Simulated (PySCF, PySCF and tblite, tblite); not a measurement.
# C4H9FGeO: telling isomers apart by computed NMR, part 3 of 3

PySCF and tblite. Atoms count from 0. Earlier steps stand in the parts before.

## 10. Couplings, isomer B, conformer 1: B3LYP/6-31G*+pcJ-1

What the job is given:

```
{"job": {"xc": "B3LYP", "basis": {"default": "6-31G*", "H": "pcJ-1", "F": "pcJ-1"}, "nuclei": ["H", "F", "P", "Si", "B"], "kind": "j"}, "charge": 0, "multiplicity": 1}
F     -0.592636     1.462909    -1.200084
C     -1.341709     0.406793    -0.643588
C     -1.196083     0.485306     0.881073
C     -0.193819    -0.636677     1.182946
C      0.328168    -0.987094    -0.211879
Ge     1.839469     0.183130    -0.808803
O     -0.802529    -0.766076    -1.064229
H     -2.353404     0.527020    -1.041164
H     -0.812421     1.467227     1.153460
H     -2.154231     0.328929     1.371967
H      0.608375    -0.314427     1.846026
H     -0.698462    -1.493578     1.632229
H      0.586386    -2.041887    -0.315235
H      1.776598     0.416474    -2.275901
H      3.134637    -0.511745    -0.488223
H      1.864061     1.482639    -0.071553
```

Standard output:

```text
coarse grid: 60864 points
cycle   1  E = -2409.5439100376  dE =  3.046e-01  |g| = 8.452e-01  |ddm| = 3.504e+00
cycle   2  E = -2409.4223532371  dE =  1.216e-01  |g| = 1.218e+00  |ddm| = 1.383e+00
cycle   3  E = -2409.6554365141  dE = -2.331e-01  |g| = 1.105e-01  |ddm| = 8.922e-01
cycle   4  E = -2409.6572842825  dE = -1.848e-03  |g| = 4.413e-02  |ddm| = 1.052e-01
cycle   5  E = -2409.6576132770  dE = -3.290e-04  |g| = 1.099e-02  |ddm| = 3.972e-02
cycle   6  E = -2409.6576300992  dE = -1.682e-05  |g| = 4.948e-03  |ddm| = 9.243e-03
cycle   7  E = -2409.6576338413  dE = -3.742e-06  |g| = 4.720e-04  |ddm| = 3.455e-03
final grid: 129032 points
cycle   8  E = -2409.6576204845  dE = -6.950e-08  |g| = 6.092e-04  |ddm| = 2.018e-03
cycle   9  E = -2409.6576203963  dE =  8.817e-08  |g| = 8.809e-04  |ddm| = 1.375e-03
cycle  10  E = -2409.6576205723  dE = -1.759e-07  |g| = 8.880e-05  |ddm| = 8.081e-04
cycle  11  E = -2409.6576205736  dE = -1.323e-09  |g| = 1.761e-05  |ddm| = 7.118e-05
cycle  12  E = -2409.6576205736  dE = -5.639e-11  |g| = 4.009e-06  |ddm| = 1.605e-05
converged SCF energy = -2409.6576205736

Indirect spin-spin couplings (Hz)
  i      j    bonds     total        FC       PSO       DSO        SD
  0 F    7 H    2     70.388    72.527     1.984    -0.209    -3.914
  0 F    8 H    3     23.487    23.656    -0.525     1.361    -1.005
  0 F    9 H    3     27.402    28.533     0.469    -1.328    -0.272
  0 F   10 H    4      0.471     0.753     0.602    -0.598    -0.286
  0 F   11 H    4      1.908     2.236     1.318    -1.519    -0.128
  0 F   12 H    4     -2.782    -2.100     1.167    -1.679    -0.170
  0 F   13 H    5     17.819    17.171    -1.104     1.574     0.178
  0 F   14 H    5     18.735    21.808     0.330    -3.397    -0.006
  0 F   15 H    5     37.620    37.415    -2.013     1.927     0.291
  7 H    8 H    3      0.322     0.636     1.006    -1.320         -
  7 H    9 H    3      5.641     5.356    -0.290     0.576         -
  7 H   10 H    4     -1.092    -0.549     1.434    -1.977         -
  7 H   11 H    4     -0.231     0.064     0.774    -1.069         -
  7 H   12 H    4     -0.506     0.009     1.457    -1.972         -
  7 H   13 H    5      0.177     0.333     0.766    -0.922         -
  7 H   14 H    5     -0.527     0.998     0.979    -2.503         -
  7 H   15 H    5     -0.440    -0.098     1.040    -1.383         -
  8 H    9 H    2    -14.546   -14.392     1.715    -1.870         -
  8 H   10 H    3     11.358    10.805    -0.390     0.943         -
  8 H   11 H    3      8.209     8.771     1.461    -2.024         -
  8 H   12 H    4     -1.394    -0.829     1.351    -1.916         -
  8 H   13 H    5     -1.058    -0.030     0.478    -1.505         -
  8 H   14 H    5     -1.311     0.093     0.380    -1.784         -
  8 H   15 H    5      1.826     0.375    -1.105     2.555         -
  9 H   10 H    3      1.460     1.797     1.116    -1.453         -
  9 H   11 H    3     12.847    12.492    -0.329     0.684         -
  9 H   13 H    5     -0.794     0.062     0.926    -1.782         -
  9 H   14 H    5     -0.968     0.080     0.794    -1.843         -
 10 H   11 H    2    -12.176   -12.188     1.790    -1.778         -
 10 H   12 H    3      0.642     0.577     0.780    -0.715         -
 10 H   13 H    4     -0.486     2.070     0.681    -3.237         -
 10 H   14 H    4     -0.384    -0.206    -0.270     0.093         -
 10 H   15 H    4      0.935    -0.083    -0.816     1.835         -
 11 H   12 H    3      9.900     9.330    -0.240     0.810         -
 11 H   13 H    4      1.811     3.189     0.928    -2.307         -
 11 H   14 H    4     -0.369     0.223     0.546    -1.139         -
 11 H   15 H    4     -0.796    -0.304     0.807    -1.299         -
 12 H   13 H    3     -1.805    -0.554     0.412    -1.663         -
 12 H   14 H    3      1.012     0.900    -0.173     0.284         -
 12 H   15 H    3      5.383     8.044     0.964    -3.625         -
 13 H   14 H    2      8.414    12.186     0.726    -4.498         -
 13 H   15 H    2      4.637     8.742     0.651    -4.756         -
 14 H   15 H    2      8.776    12.129     0.618    -3.972         -
```

Run time: 35 s. Hardware: 1 thread of Intel Xeon 6985P-C at 2.30GHz, shared host; peak memory 1 GiB.

Key values: HOMO -7.17 eV, LUMO 0.85 eV; dipole 2.62 D.

## 11. The ensemble, isomer B: properties at PBE0/pcSseg-1 in water

What the job is given:

```
{"job": {"study": "conf", "smiles": "F[C@@H]1CC[C@H]([GeH3])O1", "search": {"seed": 4372, "n_embed": 60, "ff_keep": 14, "window": 2.5, "nmax": 4, "temps": [250, 298.15, 350], "t_ref": 298.15, "order": 0.001}, "level": {"nmr": {"xc": "PBE0", "basis": "pcSseg-1", "solvent": "water"}, "j": {"xc": "B3LYP", "basis": {"default": "6-31G*", "H": "pcJ-1", "F": "pcJ-1"}, "nuclei": ["H", "F", "P", "Si", "B"]}}, "kind": "conf"}, "charge": 0, "multiplicity": 1}
F     -0.592636     1.462909    -1.200084
C     -1.341709     0.406793    -0.643588
C     -1.196083     0.485306     0.881073
C     -0.193819    -0.636677     1.182946
C      0.328168    -0.987094    -0.211879
Ge     1.839469     0.183130    -0.808803
O     -0.802529    -0.766076    -1.064229
H     -2.353404     0.527020    -1.041164
H     -0.812421     1.467227     1.153460
H     -2.154231     0.328929     1.371967
H      0.608375    -0.314427     1.846026
H     -0.698462    -1.493578     1.632229
H      0.586386    -2.041887    -0.315235
H      1.776598     0.416474    -2.275901
H      3.134637    -0.511745    -0.488223
H      1.864061     1.482639    -0.071553
```

Standard output:

```text
conformer  sym    E(xTB)   E(DFT)   G(298.15 K)  weight  dipole/D
    1     C1      0.000    0.000    0.000   1.0000    3.350

mean shielding (ppm) by class
class atoms           250 K   298.15 K      350 K
  0 F  0            298.611    298.611    298.611
  1 C  1             66.417     66.417     66.417
  2 C  2            149.802    149.802    149.802
  3 C  3             156.86     156.86     156.86
  4 C  4            111.329    111.329    111.329
  5 Ge 5           1548.213   1548.213   1548.213
  6 O  6             204.42     204.42     204.42
  7 H  7             25.276     25.276     25.276
  8 H  8             29.274     29.274     29.274
  9 H  9             29.188     29.188     29.188
 10 H  10            29.535     29.535     29.535
 11 H  11            29.408     29.408     29.408
 12 H  12            26.791     26.791     26.791
 13 H  13,14,15      28.188     28.188     28.188
```

It took 57 s on 1 thread of Intel Xeon 6985P-C at 2.30GHz, shared host. This counts the runs that the step sums up.

The search (ETKDG and KDG, UFF, GFN2-xTB) embedded 60 structures, kept 2 distinct ones after the force field and 1 after xTB; 1 was carried on (window 2.5 kcal/mol at the search's own energies). Energies: PBE0/pcSseg-1 in water with D3(BJ).

Conformer by conformer (298 K):

```tsv
no.	group	mirror pair	ΔE xTB	ΔE DFT	ΔG	weight (%)	μ (D)	A, B, C (GHz)
1	C1	no	0.00	0.00	0.00	100.0	3.35	2.99, 1.39, 1.20
```

Energies in kcal/mol. ΔG holds xTB vibrations and rotation, symmetry numbers and mirror pairs.

Shifts against references run at the same level (¹³C TMS 187.9, ¹⁷O H2O 344.3, ¹H TMS 31.69, ¹⁹F CFCl3 174.8 ppm of shielding), by class of atoms, at 298 K:

```tsv
atoms	environment	average
C1	sp3 CH bonded to F and O	121.5
C4	sp3 CH bonded to Ge and O	76.6
C2	sp3 CH2 in a ring	38.1
C3	sp3 CH2 in a ring	31.0
H7	hydrogen on an sp3 CH bonded to F and O	6.41
H12	hydrogen on an sp3 CH bonded to Ge and O	4.90
H13, H14, H15	hydrogen on a germanium bonded to C	3.50
H9	hydrogen on an sp3 CH2 in a ring	2.50
H8	hydrogen on an sp3 CH2 in a ring	2.42
H11	hydrogen on an sp3 CH2 in a ring	2.28
H10	hydrogen on an sp3 CH2 in a ring	2.16
F0	fluorine on an sp3 carbon	-123.8
Ge5	germanium bonded to C, 3 H	1548 (σ)
O6	ether oxygen	139.9
```

Couplings (Hz, B3LYP/6-31G*+pcJ-1; one pair named for each class, the eight largest averages at most for each number of bonds), from conformers that hold 100 % of the weight:

```tsv
pair	bonds	average
F0–H7	2	70.4
H8–H9	2	-14.6
H10–H11	2	-12.2
H13–H14	2	7.3
F0–H9	3	27.4
F0–H8	3	23.5
H9–H11	3	12.8
H8–H10	3	11.4
H11–H12	3	9.9
H8–H11	3	8.2
H7–H9	3	5.6
H12–H13	3	1.5
F0–H12	4	-2.8
F0–H11	4	1.9
H8–H12	4	-1.4
H7–H10	4	-1.1
H7–H12	4	-0.5
```

Effective distances for nuclear Overhauser effects, ⟨r⁻⁶⟩^(−1/6) as a mean over all pairs of two classes, so longer than the nearest pair where a class holds remote atoms (Å): H8···H9 1.77; H10···H11 1.77; H9···H11 2.35; H8···H10 2.38; H11···H12 2.40; H7···H9 2.43; H10···H12 2.77; H7···H8 2.84.

## 12. Shieldings, isomer B, conformer 1: PBE/def2-SVP

What the job is given:

```
{"job": {"xc": "PBE", "basis": "def2-SVP", "grid": 1, "kind": "nmr", "pop": false}, "charge": 0, "multiplicity": 1}
F     -0.635171     1.522389    -1.131800
C     -1.360673     0.435578    -0.635995
C     -1.228181     0.465678     0.889112
C     -0.191947    -0.626297     1.177086
C      0.339362    -0.968321    -0.220846
Ge     1.880399     0.146661    -0.816350
O     -0.778520    -0.711803    -1.078526
H     -2.372444     0.545954    -1.045505
H     -0.885655     1.454536     1.202938
H     -2.184871     0.256574     1.369465
H      0.600061    -0.274008     1.845090
H     -0.667759    -1.496935     1.634578
H      0.566765    -2.040266    -0.313601
H      1.829014     0.323899    -2.294057
H      3.175762    -0.519132    -0.461002
H      1.906260     1.494437    -0.173546
```

Standard output:

```text
final grid: 60864 points
cycle   1  E = -2408.5384913694  dE =  1.457e-01  |g| = 8.962e-01  |ddm| = 4.224e+00
cycle   2  E = -2408.2583622598  dE =  2.801e-01  |g| = 1.533e+00  |ddm| = 2.346e+00
cycle   3  E = -2408.6635708618  dE = -4.052e-01  |g| = 2.088e-01  |ddm| = 1.726e+00
cycle   4  E = -2408.6710512614  dE = -7.480e-03  |g| = 7.011e-02  |ddm| = 2.374e-01
cycle   5  E = -2408.6718693590  dE = -8.181e-04  |g| = 2.588e-02  |ddm| = 8.300e-02
cycle   6  E = -2408.6719715333  dE = -1.022e-04  |g| = 8.983e-03  |ddm| = 2.610e-02
cycle   7  E = -2408.6719859761  dE = -1.444e-05  |g| = 1.511e-03  |ddm| = 9.692e-03
cycle   8  E = -2408.6719864790  dE = -5.029e-07  |g| = 4.064e-04  |ddm| = 1.820e-03
cycle   9  E = -2408.6719865149  dE = -3.592e-08  |g| = 9.670e-05  |ddm| = 5.169e-04
cycle  10  E = -2408.6719865172  dE = -2.264e-09  |g| = 3.737e-05  |ddm| = 1.574e-04
cycle  11  E = -2408.6719865175  dE = -2.974e-10  |g| = 1.618e-05  |ddm| = 5.240e-05
converged SCF energy = -2408.6719865175

GIAO shielding tensors (ppm)
atom      isotropic    diamagn.    paramagn.     s11        s22        s33       span
  0 F      295.404     475.831    -180.426    196.783    334.320    355.110    158.327
  1 C       77.926     247.232    -169.306     47.459     82.594    103.725     56.266
  2 C      156.486     254.627     -98.141    128.477    156.549    184.432     55.955
  3 C      162.784     251.320     -88.536    139.926    166.430    181.996     42.070
  4 C      117.728     248.007    -130.279     75.294    106.787    171.103     95.808
  5 Ge    1636.649    2754.960   -1118.311   1551.115   1618.134   1740.699    189.584
  6 O      205.466     397.443    -191.977    155.902    189.462    271.034    115.131
  7 H       25.480      28.547      -3.067     22.058     23.973     30.409      8.350
  8 H       29.360      31.872      -2.512     26.228     27.050     34.802      8.574
  9 H       29.579      29.212       0.367     25.029     27.619     36.089     11.060
 10 H       29.594      31.595      -2.000     25.498     28.350     34.936      9.438
 11 H       29.653      29.912      -0.260     23.888     27.673     37.397     13.509
 12 H       26.860      30.338      -3.478     24.184     25.431     30.964      6.780
 13 H       28.027      29.920      -1.893     21.265     23.478     39.336     18.071
 14 H       27.969      29.544      -1.575     21.242     22.420     40.246     19.004
 15 H       28.104      31.111      -3.007     21.333     24.776     38.204     16.871
```

It took 15 s on 1 thread of Intel Xeon 6985P-C at 2.30GHz, shared host; peak memory 0.81 GiB.

In short: HOMO -6.07 eV, LUMO 0.40 eV; dipole 2.43 D.

## 13. Boltzmann average, isomer B: properties at PBE/def2-SVP

What the job is given:

```
{"job": {"study": "conf", "smiles": "F[C@@H]1CC[C@H]([GeH3])O1", "search": {"seed": 4372, "n_embed": 60, "ff_keep": 14, "window": 2.5, "nmax": 4, "temps": [250, 298.15, 350], "t_ref": 298.15, "order": 0.001}, "level": {"nmr": {"xc": "PBE", "basis": "def2-SVP", "grid": 1}, "alter": {"geometry": "GFN1-xTB"}, "change": "PBE/def2-SVP; grid level 1; GFN1-xTB geometries"}, "kind": "conf"}, "charge": 0, "multiplicity": 1}
F     -0.635171     1.522389    -1.131800
C     -1.360673     0.435578    -0.635995
C     -1.228181     0.465678     0.889112
C     -0.191947    -0.626297     1.177086
C      0.339362    -0.968321    -0.220846
Ge     1.880399     0.146661    -0.816350
O     -0.778520    -0.711803    -1.078526
H     -2.372444     0.545954    -1.045505
H     -0.885655     1.454536     1.202938
H     -2.184871     0.256574     1.369465
H      0.600061    -0.274008     1.845090
H     -0.667759    -1.496935     1.634578
H      0.566765    -2.040266    -0.313601
H      1.829014     0.323899    -2.294057
H      3.175762    -0.519132    -0.461002
H      1.906260     1.494437    -0.173546
```

Standard output:

```text
conformer  sym    E(xTB)   E(DFT)   G(298.15 K)  weight  dipole/D
    1     C1      0.000    0.000    0.000   1.0000    2.433

mean shielding (ppm) by class
class atoms           250 K   298.15 K      350 K
  0 F  0            295.404    295.404    295.404
  1 C  1             77.926     77.926     77.926
  2 C  2            156.486    156.486    156.486
  3 C  3            162.784    162.784    162.784
  4 C  4            117.728    117.728    117.728
  5 Ge 5           1636.649   1636.649   1636.649
  6 O  6            205.466    205.466    205.466
  7 H  7              25.48      25.48      25.48
  8 H  8              29.36      29.36      29.36
  9 H  9             29.579     29.579     29.579
 10 H  10            29.594     29.594     29.594
 11 H  11            29.653     29.653     29.653
 12 H  12             26.86      26.86      26.86
 13 H  13,14,15      28.033     28.033     28.033
```

Wall time 15 s (1 thread of Intel Xeon 6985P-C at 2.30GHz, shared host). This counts the runs that the step sums up.

Against the first level, at 298 K (shieldings, ppm; largest changes first):

```tsv
atoms	PBE0/pcSseg-1 in water	PBE/def2-SVP	change
Ge5	1548	1637	+88
C1	66.4	77.9	+11.5
C2	149.8	156.5	+6.7
C4	111.3	117.7	+6.4
C3	156.9	162.8	+5.9
F0	298.6	295.4	-3.2
O6	204.4	205.5	+1.0
H9	29.19	29.58	+0.39
H11	29.41	29.65	+0.24
H7	25.28	25.48	+0.20
```

Weights: from PBE0/pcSseg-1 in water energies 1: 100 %; from PBE/def2-SVP energies 1: 100 % (with a dispersion term where the level has one and the same thermal terms, so they don't follow from the SCF energies alone). Times: 57 s and 15 s.

## 14. Assigning the signals

What the job is given:

```
{"job": {"study": "set", "relation": "diastereomers", "members": [{"smiles": "[F:1][C@H:2]1[CH2:3][CH2:4][C@H:5]([GeH3:6])[O:7]1"}, {"smiles": "[F:1][C@@H:2]1[CH2:3][CH2:4][C@H:5]([GeH3:6])[O:7]1"}], "charge": 0, "search": {"seed": 4372, "n_embed": 60, "ff_keep": 14, "window": 2.5, "nmax": 4, "temps": [250, 298.15, 350], "t_ref": 298.15, "order": 0.001}, "level": {"nmr": {"xc": "PBE0", "basis": "pcSseg-1", "solvent": "water"}, "j": {"xc": "B3LYP", "basis": {"default": "6-31G*", "H": "pcJ-1", "F": "pcJ-1"}, "nuclei": ["H", "F", "P", "Si", "B"]}}, "dp4": {"C": [1.5, 10], "H": [0.15, 10]}, "second_levels": [{"nmr": {"xc": "PBE", "basis": "def2-SVP", "grid": 1}, "wide": true, "alter": {"geometry": "GFN1-xTB"}, "change": "PBE/def2-SVP; grid level 1; GFN1-xTB geometries"}], "kind": "set"}, "charge": 0, "multiplicity": 1}
F     -2.125841     1.077975    -1.282394
C     -1.657355     0.596455    -0.063594
C     -1.499667    -0.930206    -0.166361
C      0.019601    -1.134859    -0.092420
C      0.558278     0.266717    -0.375871
Ge     2.220687     0.804106     0.544001
O     -0.426569     1.135538     0.198358
H     -2.379697     0.948457     0.681504
H     -2.028220    -1.435633     0.638468
H     -1.907129    -1.260676    -1.121075
H      0.308654    -1.450364     0.912468
H      0.383649    -1.866261    -0.810696
H      0.594673     0.437548    -1.459415
H      3.402827     0.036789     0.040145
H      2.057087     0.526534     2.000195
H      2.471425     2.256825     0.345276
```

Standard output:

```text
isomer  G rel   conformers  SMILES
A     0.000      2   F[C@H]1CC[C@H]([GeH3])O1
B     3.083      1   F[C@@H]1CC[C@H]([GeH3])O1

signals of isomer B at the second level: probabilities [0.0468, 0.9532]
```

The 2 candidates (diastereomers), with energies and dipoles from their ensembles above, at 298 K; shieldings at PBE0/pcSseg-1 in water:

```tsv
isomer	SMILES	conformers	ΔE	ΔG	μ rms (D)
A	F[C@H]1CC[C@H]([GeH3])O1	2	0.00	0.00	2.89
B	F[C@@H]1CC[C@H]([GeH3])O1	1	1.89	3.08	3.35
```

Energies in kcal/mol.

The signals of isomer B, computed at a second level (PBE/def2-SVP on GFN1-xTB geometries), stand in for a spectrum. The test takes 4 C values, 6 H values (hydrogens on carbon alone). Each candidate's shieldings are matched to them by assigned atoms (like hydrogens of one group may swap) by a straight-line fit, or by a shift alone where signals are few or close (slope 1; a small slope inflates the errors), and the errors are weighed by Student-t tails (C: width 1.5 ppm, H: width 0.15 ppm).

```tsv
candidate	C slope	C mean error	C largest	H slope	H mean error	H largest	P(C)	P(H)	P(all)
A	1.05	0.7	1.3	0.97	0.13	0.35	66.3	2.4	4.7
B	1.06	0.9	1.8	0.99	0.06	0.12	33.7	97.6	95.3
```

Errors in ppm, probabilities in per cent.

## 15. What came out

This closing draws on all 3 parts.

| quantity | value |
| --- | --- |
| conformers, isomer A | 2; the first in weight is no. 2 (C1), 82 % at 298 K |
| root-mean-square dipole, isomer A | 2.89 D |
| averaged ¹³C shifts, isomer A (PBE0/pcSseg-1 in water) | 119.0, 77.1, 38.1, 29.1 ppm |
| averaged ¹H shifts, isomer A (PBE0/pcSseg-1 in water) | 6.22, 4.94, 3.44, 2.60, 2.34, 2.20, 2.07 ppm |
| averaged ¹⁹F shifts, isomer A (PBE0/pcSseg-1 in water) | -142.1 ppm |
| conformers, isomer B | 1; the first in weight is no. 1 (C1), 100 % at 298 K |
| root-mean-square dipole, isomer B | 3.35 D |
| averaged ¹³C shifts, isomer B (PBE0/pcSseg-1 in water) | 121.5, 76.6, 38.1, 31.0 ppm |
| averaged ¹H shifts, isomer B (PBE0/pcSseg-1 in water) | 6.41, 4.90, 3.50, 2.50, 2.42, 2.28, 2.16 ppm |
| averaged ¹⁹F shifts, isomer B (PBE0/pcSseg-1 in water) | -123.8 ppm |
| lowest in free energy | isomer A |
| signals of B (PBE/def2-SVP on GFN1-xTB geometries) | best fit B, 95 % |

**Reading.** At 298 K conformer 2 holds 82 % of the ensemble for isomer A (87 % at 250 K, 79 % at 350 K). xTB puts no. 1 lowest, DFT no. 2. Among conformers of isomer A over 5 %, H12 differs by 0.64 ppm, while the average moves by 0.05 ppm from 250 to 350 K. Among vicinal couplings, F0–H9 differs most between the conformers listed (7.4 for no. 2, 26.9 for no. 1; average 10.8 Hz). Spin-orbit coupling is left out, which matters at and beside the heavy atoms. The search found one conformer for isomer B in the window, so the averages are its own values. Going from PBE0/pcSseg-1 in water to PBE/def2-SVP moves Ge5 of isomer B most, by 88 ppm of raw shielding (the geometries differ too). The test names the right isomer, B, with 95 %. Carbon and hydrogen point to different candidates. The stand-in spectrum is computed, so it shares conformers and some errors with the candidates; a measured one would test harder.
